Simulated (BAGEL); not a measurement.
# CH4BFO2 (SMILES COB(O)F): PBE0/def2-SVP (density fitting with qzvpp-jkfit)

Aim: the energy change on altering one bond length of CH4BFO2 at PBE0/def2-SVP (density fitting with qzvpp-jkfit), from 2 runs. 

The calculation is run with BAGEL 1.2.2.

## 1. The system as given

CH4BFO2: 9 atoms, total charge 0, spin state singlet. SMILES: `COB(O)F`. The coordinates come from a PBE0-D4/def2-TZVP relaxation. This is one conformer, not always the lowest.

Bond lengths: C1–O2 1.414 Å, O2–B3 1.344 Å, B3–O4 1.361 Å, B3–F5 1.336 Å, C1–H6 1.092 Å, C1–H7 1.091 Å, C1–H8 1.092 Å, O4–H9 0.959 Å. Some angles: C1–O2–B3 122.2°, O2–B3–O4 122.7°, O2–B3–F5 117.4°, O4–B3–F5 119.9°, O2–C1–H6 108.8°, O2–C1–H7 111.8°, O2–C1–H8 108.7°, B3–O4–H9 112.6°, H6–C1–H7 109.3°, H6–C1–H8 108.7°.

## 2. The energy at PBE0/def2-SVP (density fitting with qzvpp-jkfit)

Input file input.json:

```json
{ "bagel" : [

{
  "title" : "molecule",
  "basis" : "svp",
  "df_basis" : "qzvpp-jkfit",
  "angstrom" : "true",
  "geometry" : [
    { "atom" : "C", "xyz" : [   -0.649300,    0.491300,   -1.085900 ] },
    { "atom" : "O", "xyz" : [   -0.487000,    0.689600,    0.304600 ] },
    { "atom" : "B", "xyz" : [    0.320400,   -0.085100,    1.049500 ] },
    { "atom" : "O", "xyz" : [    1.040400,   -1.114300,    0.524700 ] },
    { "atom" : "F", "xyz" : [    0.401500,    0.187700,    2.355300 ] },
    { "atom" : "H", "xyz" : [   -1.701500,    0.285200,   -1.291400 ] },
    { "atom" : "H", "xyz" : [   -0.040700,   -0.337700,   -1.451200 ] },
    { "atom" : "H", "xyz" : [   -0.363100,    1.407000,   -1.606600 ] },
    { "atom" : "H", "xyz" : [    1.567700,   -1.570100,    1.184000 ] }
  ]
},
{
  "title" : "ks",
  "xc_func" : "pbe0",
  "charge" : 0
},
{
  "title" : "print",
  "file" : "orbitals.molden",
  "orbitals" : "true"
}

]}
```

Command:

```
BAGEL_NUM_THREADS=1 BAGEL input.json > input.out
```

What it wrote:

```text
* using 1 threads per process

  ===============================================================
  ===============================================================

  *** Geometry ***

  { "atom" : "C", "xyz" : [     -1.226999,      0.928422,     -2.052054 ] },
  { "atom" : "O", "xyz" : [     -0.920297,      1.303155,      0.575611 ] },
  { "atom" : "B", "xyz" : [      0.605468,     -0.160816,      1.983268 ] },
  { "atom" : "O", "xyz" : [      1.966071,     -2.105722,      0.991539 ] },
  { "atom" : "F", "xyz" : [      0.758725,      0.354702,      4.450872 ] },
  { "atom" : "H", "xyz" : [     -3.215369,      0.538950,     -2.440392 ] },
  { "atom" : "H", "xyz" : [     -0.076912,     -0.638161,     -2.742371 ] },
  { "atom" : "H", "xyz" : [     -0.686160,      2.658845,     -3.036034 ] },
  { "atom" : "H", "xyz" : [      2.962524,     -2.967059,      2.237436 ] },

  Number of auxiliary basis functions:      453

  Since a DF basis is specified, we compute 2- and 3-index integrals:
    o Being stored without compression. Storage requirement is 0.029 GB

  Number of basis functions:       90
  Number of electrons      :       40

    * METHOD: MOLECULE                             0.23

  *** Kohn-Sham DFT ***

    * Removing 17001 points whose weight is below 1.00e-10
    * Grid points: 117153

  === Nuclear Repulsion ===
   174.2211037082

       - DIIS with orbital gradients will be used.

  === KS iteration (pbe0 / svp) ===
      0       -275.43475122          0.12178449           0.42
      1       -184.66123652          0.17809600           0.40
      2       -211.45695577          0.18532925           0.40
      3       -293.98858019          0.10999835           0.41
      4       -311.59155515          0.06837289           0.43
      5       -306.93739140          0.08559116           0.41
      6       -314.93308439          0.02466947           0.40
      7       -315.12273729          0.01521825           0.41
      8       -315.21639251          0.00665511           0.42
      9       -315.23396314          0.00306812           0.40
     10       -315.23759013          0.00160131           0.41
     11       -315.23861760          0.00061207           0.41
     12       -315.23879738          0.00008405           0.40
     13       -315.23880086          0.00002511           0.43
     14       -315.23880091          0.00002214           0.41
     15       -315.23880114          0.00000326           0.45
     16       -315.23880114          0.00000143           0.41
     17       -315.23880114          0.00000034           0.40
     18       -315.23880114          0.00000021           0.41
     19       -315.23880114          0.00000005           0.42
     20       -315.23880114          0.00000002           0.41
     21       -315.23880114          0.00000000           0.41
    * SCF iteration converged.

    * Permanent dipole moment:
           (   -0.281208,     0.479257,     0.476880) a.u.

    * METHOD: KS                                   9.75

    * METHOD: PRINT                                0.01

  ===============================================================
```

Run time: 10 s. Hardware: 1 thread of Intel Xeon 6975P-C (Granite Rapids), shared host; peak memory 0.48 GiB.

## 3. The distorted shape at the same level

Input file input.json:

```json
{ "bagel": [

{
  "title": "molecule",
  "basis": "svp",
  "df_basis": "qzvpp-jkfit",
  "angstrom": true,
  "geometry": [
    { "atom": "C", "xyz": [   -0.714179,    0.273064,   -2.130522 ] },
    { "atom": "O", "xyz": [   -0.551879,    0.471364,   -0.740022 ] },
    { "atom": "B", "xyz": [    0.255521,   -0.303336,    0.004878 ] },
    { "atom": "O", "xyz": [    0.975521,   -1.332536,   -0.519922 ] },
    { "atom": "F", "xyz": [    0.401500,    0.187700,    2.355300 ] },
    { "atom": "H", "xyz": [   -1.766379,    0.066964,   -2.336022 ] },
    { "atom": "H", "xyz": [   -0.105579,   -0.555936,   -2.495822 ] },
    { "atom": "H", "xyz": [   -0.427979,    1.188764,   -2.651222 ] },
    { "atom": "H", "xyz": [    1.502821,   -1.788336,    0.139378 ] }
  ]
},
{
  "title": "ks",
  "xc_func": "pbe0"
},
{
  "title": "print",
  "file": "orbitals.molden",
  "orbitals": true
}

]}
```

Command:

```
BAGEL_NUM_THREADS=1 BAGEL input.json > input.out
```

What it wrote:

```text
* using 1 threads per process

  ===============================================================
  ===============================================================

  *** Geometry ***

  { "atom" : "C", "xyz" : [     -1.349603,      0.516016,     -4.026103 ] },
  { "atom" : "O", "xyz" : [     -1.042900,      0.890749,     -1.398439 ] },
  { "atom" : "B", "xyz" : [      0.482865,     -0.573222,      0.009218 ] },
  { "atom" : "O", "xyz" : [      1.843468,     -2.518128,     -0.982510 ] },
  { "atom" : "F", "xyz" : [      0.758725,      0.354702,      4.450872 ] },
  { "atom" : "H", "xyz" : [     -3.337973,      0.126544,     -4.414442 ] },
  { "atom" : "H", "xyz" : [     -0.199515,     -1.050567,     -4.716420 ] },
  { "atom" : "H", "xyz" : [     -0.808763,      2.246438,     -5.010083 ] },
  { "atom" : "H", "xyz" : [      2.839920,     -3.379465,      0.263386 ] },

  Number of auxiliary basis functions:      453

  Since a DF basis is specified, we compute 2- and 3-index integrals:
    o Being stored without compression. Storage requirement is 0.029 GB

  Number of basis functions:       90
  Number of electrons      :       40

    * METHOD: MOLECULE                             0.21

  *** Kohn-Sham DFT ***

    * Removing 15871 points whose weight is below 1.00e-10
    * Grid points: 118283

  === Nuclear Repulsion ===
   153.7220142786

       - DIIS with orbital gradients will be used.

  === KS iteration (pbe0 / svp) ===
      0       -282.07740572          0.11971397           0.43
      1       -206.97734419          0.19553686           0.43
      2       -277.21374493          0.13322005           0.42
      3       -305.64596232          0.11925802           0.42
      4       -311.32740999          0.06063904           0.41
      5       -313.58693196          0.05055486           0.41
      6       -314.85329411          0.01761608           0.42
      7       -314.95833970          0.01315675           0.42
      8       -314.98746202          0.00877531           0.45
      9       -315.04617535          0.00268902           0.47
     10       -315.05039722          0.00115480           0.44
     11       -315.05116358          0.00017614           0.43
     12       -315.05118116          0.00005536           0.42
     13       -315.05118236          0.00002893           0.41
     14       -315.05118245          0.00002440           0.38
     15       -315.05118281          0.00000275           0.41
     16       -315.05118282          0.00000090           0.40
     17       -315.05118282          0.00000063           0.41
     18       -315.05118282          0.00000034           0.41
     19       -315.05118282          0.00000010           0.41
     20       -315.05118282          0.00000006           0.42
     21       -315.05118282          0.00000006           0.42
     22       -315.05118282          0.00000001           0.42
     23       -315.05118282          0.00000001           0.42
    * SCF iteration converged.

    * Permanent dipole moment:
           (   -0.151650,     0.834812,     2.280525) a.u.

    * METHOD: KS                                  10.76

    * METHOD: PRINT                                0.01

  ===============================================================
```

It took 11 s on 1 thread of Intel Xeon 6975P-C (Granite Rapids), shared host; peak memory 0.48 GiB.

## 4. Results

Level: PBE0/def2-SVP (density fitting with qzvpp-jkfit).

```
                                                         quantity          value
                                        first shape: total energy  -315.23880 Eh
                                       first shape: dipole moment         1.86 D
                                         first shape: HOMO energy       -8.62 eV
                                         first shape: LUMO energy        1.59 eV
                                       first shape: HOMO–LUMO gap       10.21 eV
                                    distorted shape: total energy  -315.05118 Eh
                                   distorted shape: dipole moment         6.18 D
                                     distorted shape: HOMO energy       -7.58 eV
                                     distorted shape: LUMO energy       -2.42 eV
                                   distorted shape: HOMO–LUMO gap        5.15 eV
energy change with the B3–F5 bond stretched from 1.336 to 2.406 Å       5.105 eV
```

In words: With the B3–F5 bond stretched from 1.336 to 2.406 Å the energy rises by 5.11 eV (493 kJ/mol). The first shape isn't relaxed at this level, so the change isn't measured from a minimum.
